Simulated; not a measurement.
# BClH3P: interaction energy of a dimer with the counterpoise correction, by script

How strongly do two molecules of BClH3P bind, and how much of that is basis error? Aim: the interaction energy of a dimer with the counterpoise correction, for BClH3P, run from a script. SMILES: PBCl.

Computed with an electronic-structure code through its Python package. Level of theory: r2SCAN/def2-SVP.

## 1. The system

Bond lengths: P1–B2 1.929 Å, B2–Cl3 1.843 Å, P1–H4 1.453 Å, P1–H5 1.453 Å, B2–H6 1.181 Å. Angles: P1–B2–Cl3 120.0°, P1–B2–H6 120.1°, Cl3–B2–H6 120.0°, B2–P1–H4 93.7°, B2–P1–H5 93.9°, H4–P1–H5 94.9°.

No structure file is read: the coordinates are typed or built in the script.

## 2. Script

The input, dimer.py:

```python
"""Interaction energy of two BClH3P molecules, with the counterpoise correction."""

import dft as az

FIRST = [
    ("P", (-1.0134, -0.307, -0.606)),
    ("B", (0.7656, 0.2177, -0.0774)),
    ("Cl", (2.1381, -1.0112, -0.1198)),
    ("H", (-1.2308, -1.1116, 0.5838)),
    ("H", (-1.6342, 0.8889, -0.0629)),
    ("H", (0.9747, 1.3232, 0.2823)),
]
SECOND = [
    ("P", (-0.2894, 2.8183, -3.4719)),
    ("B", (-0.5528, 4.1256, -2.0787)),
    ("Cl", (-0.9395, 5.873, -2.5178)),
    ("H", (0.994, 3.3675, -3.8738)),
    ("H", (0.2753, 1.8276, -2.5718)),
    ("H", (-0.4576, 3.8098, -0.9445)),
]

def energy(atoms, ghosts=()):
    molecule = az.Crystal.molecule()
    for symbol, xyz in atoms:
        molecule = molecule.atom(symbol, xyz)
    calc = (
        molecule.calculation()
        .basis(gaussian="def2-SVP")  # atom-centred Gaussian functions
        .functional("r2scan")  # level of theory
    )
    deck = calc.input()
    if ghosts:
        deck = deck.set(az.key.basis.gaussian.ghost_atoms, [{"symbol": s, "position_ang": list(xyz)} for s, xyz in ghosts])
    return az.Session.from_dict(deck).plan().execute().report["free_energy_ev"]

# monomers in their own basis and in the basis of the dimer
both = energy(FIRST + SECOND)
alone = energy(FIRST) + energy(SECOND)
ghosted = energy(FIRST, SECOND) + energy(SECOND, FIRST)
print(f"dimer {both:.6f} eV")
print(f"interaction, uncorrected   {23.060548 * (both - alone):8.3f} kcal/mol")
print(f"interaction, counterpoise  {23.060548 * (both - ghosted):8.3f} kcal/mol")
print(f"basis-set superposition    {23.060548 * (alone - ghosted):8.3f} kcal/mol")
```

## 3. What the engine is handed

The package turns the script's settings into the engine's input (first run):

```yaml
crystal:
  periodic: [false, false, false]
  atoms:
    - { symbol: P, position_ang: [-1.0134, -0.307, -0.606] }
    - { symbol: B, position_ang: [0.7656, 0.2177, -0.0774] }
    - { symbol: Cl, position_ang: [2.1381, -1.0112, -0.1198] }
    - { symbol: H, position_ang: [-1.2308, -1.1116, 0.5838] }
    - { symbol: H, position_ang: [-1.6342, 0.8889, -0.0629] }
    - { symbol: H, position_ang: [0.9747, 1.3232, 0.2823] }
    - { symbol: P, position_ang: [-0.2894, 2.8183, -3.4719] }
    - { symbol: B, position_ang: [-0.5528, 4.1256, -2.0787] }
    - { symbol: Cl, position_ang: [-0.9395, 5.873, -2.5178] }
    - { symbol: H, position_ang: [0.994, 3.3675, -3.8738] }
    - { symbol: H, position_ang: [0.2753, 1.8276, -2.5718] }
    - { symbol: H, position_ang: [-0.4576, 3.8098, -0.9445] }
basis:
  gaussian:
    orbitals: def2-SVP
hamiltonian:
  xc: r2scan
```

## 4. Launch

Launch:

```console
python dimer.py
```

Log:

```text
dimer -45055.512564 eV
interaction, uncorrected     -0.659 kcal/mol
interaction, counterpoise    -0.297 kcal/mol
basis-set superposition       0.362 kcal/mol
```

Run time: 27 s. Hardware: 1 thread of Arm Neoverse V1, shared host; peak memory 0.26 GiB.

## 5. What changed from run to run

The engine's inputs for some of the other runs:

Run 2, against run 1:

```diff
@@ -10,6 +9,0 @@
-    - { symbol: P, position_ang: [-0.2894, 2.8183, -3.4719] }
-    - { symbol: B, position_ang: [-0.5528, 4.1256, -2.0787] }
-    - { symbol: Cl, position_ang: [-0.9395, 5.873, -2.5178] }
-    - { symbol: H, position_ang: [0.994, 3.3675, -3.8738] }
-    - { symbol: H, position_ang: [0.2753, 1.8276, -2.5718] }
-    - { symbol: H, position_ang: [-0.4576, 3.8098, -0.9445] }
```

Run 3, against run 1:

```diff
@@ -4,6 +3,0 @@
-    - { symbol: P, position_ang: [-1.0134, -0.307, -0.606] }
-    - { symbol: B, position_ang: [0.7656, 0.2177, -0.0774] }
-    - { symbol: Cl, position_ang: [2.1381, -1.0112, -0.1198] }
-    - { symbol: H, position_ang: [-1.2308, -1.1116, 0.5838] }
-    - { symbol: H, position_ang: [-1.6342, 0.8889, -0.0629] }
-    - { symbol: H, position_ang: [0.9747, 1.3232, 0.2823] }
```

Run 4, against run 1:

```diff
@@ -10,6 +9,0 @@
-    - { symbol: P, position_ang: [-0.2894, 2.8183, -3.4719] }
-    - { symbol: B, position_ang: [-0.5528, 4.1256, -2.0787] }
-    - { symbol: Cl, position_ang: [-0.9395, 5.873, -2.5178] }
-    - { symbol: H, position_ang: [0.994, 3.3675, -3.8738] }
-    - { symbol: H, position_ang: [0.2753, 1.8276, -2.5718] }
-    - { symbol: H, position_ang: [-0.4576, 3.8098, -0.9445] }
@@ -18,0 +13,7 @@
+    ghost_atoms:
+      - { symbol: P, position_ang: [-0.2894, 2.8183, -3.4719] }
+      - { symbol: B, position_ang: [-0.5528, 4.1256, -2.0787] }
+      - { symbol: Cl, position_ang: [-0.9395, 5.873, -2.5178] }
+      - { symbol: H, position_ang: [0.994, 3.3675, -3.8738] }
+      - { symbol: H, position_ang: [0.2753, 1.8276, -2.5718] }
+      - { symbol: H, position_ang: [-0.4576, 3.8098, -0.9445] }
```

Lines on the test bed's own set-up are left out of the output.

## 6. The engine's runs

From the records of these 5 runs:

| run | system | ghost atoms | energy (eV) | SCF cycles | CPU time (s) |
| --- | --- | --- | --- | --- | --- |
| 1 | B2Cl2H6P2 | not set | -45055.5126 | 16 | 9.4 |
| 2 | BClH3P | not set | -22527.7420 | 15 | 2.4 |
| 3 | BClH3P | not set | -22527.7420 | 15 | 2.6 |
| 4 | BClH3P | a list of 6 | -22527.7526 | 15 | 6.2 |
| 5 | BClH3P | a list of 6 | -22527.7471 | 15 | 6.2 |

Totals carry meaning only in balanced differences at one level of theory.

## 7. What came out

| quantity | value |
| --- | --- |
| interaction energy, uncorrected | -0.659 kcal/mol |
| interaction energy, counterpoise | -0.297 kcal/mol |
| runs compared | 5 |

In words: The counterpoise correction takes away 55 % of the apparent binding. Uncorrected it is -0.659 kcal/mol, with the counterpoise correction -0.297 kcal/mol; the difference, 0.36 kcal/mol, is the superposition error. Notes:
- The dimer is a generated trial pose of unrelaxed monomers, not a minimum, so the figure is no binding energy, and the basis set is small.
- This level lacks the dispersion part of the attraction (electrostatics and induction are there), which can decide the sign where the interaction is weak.
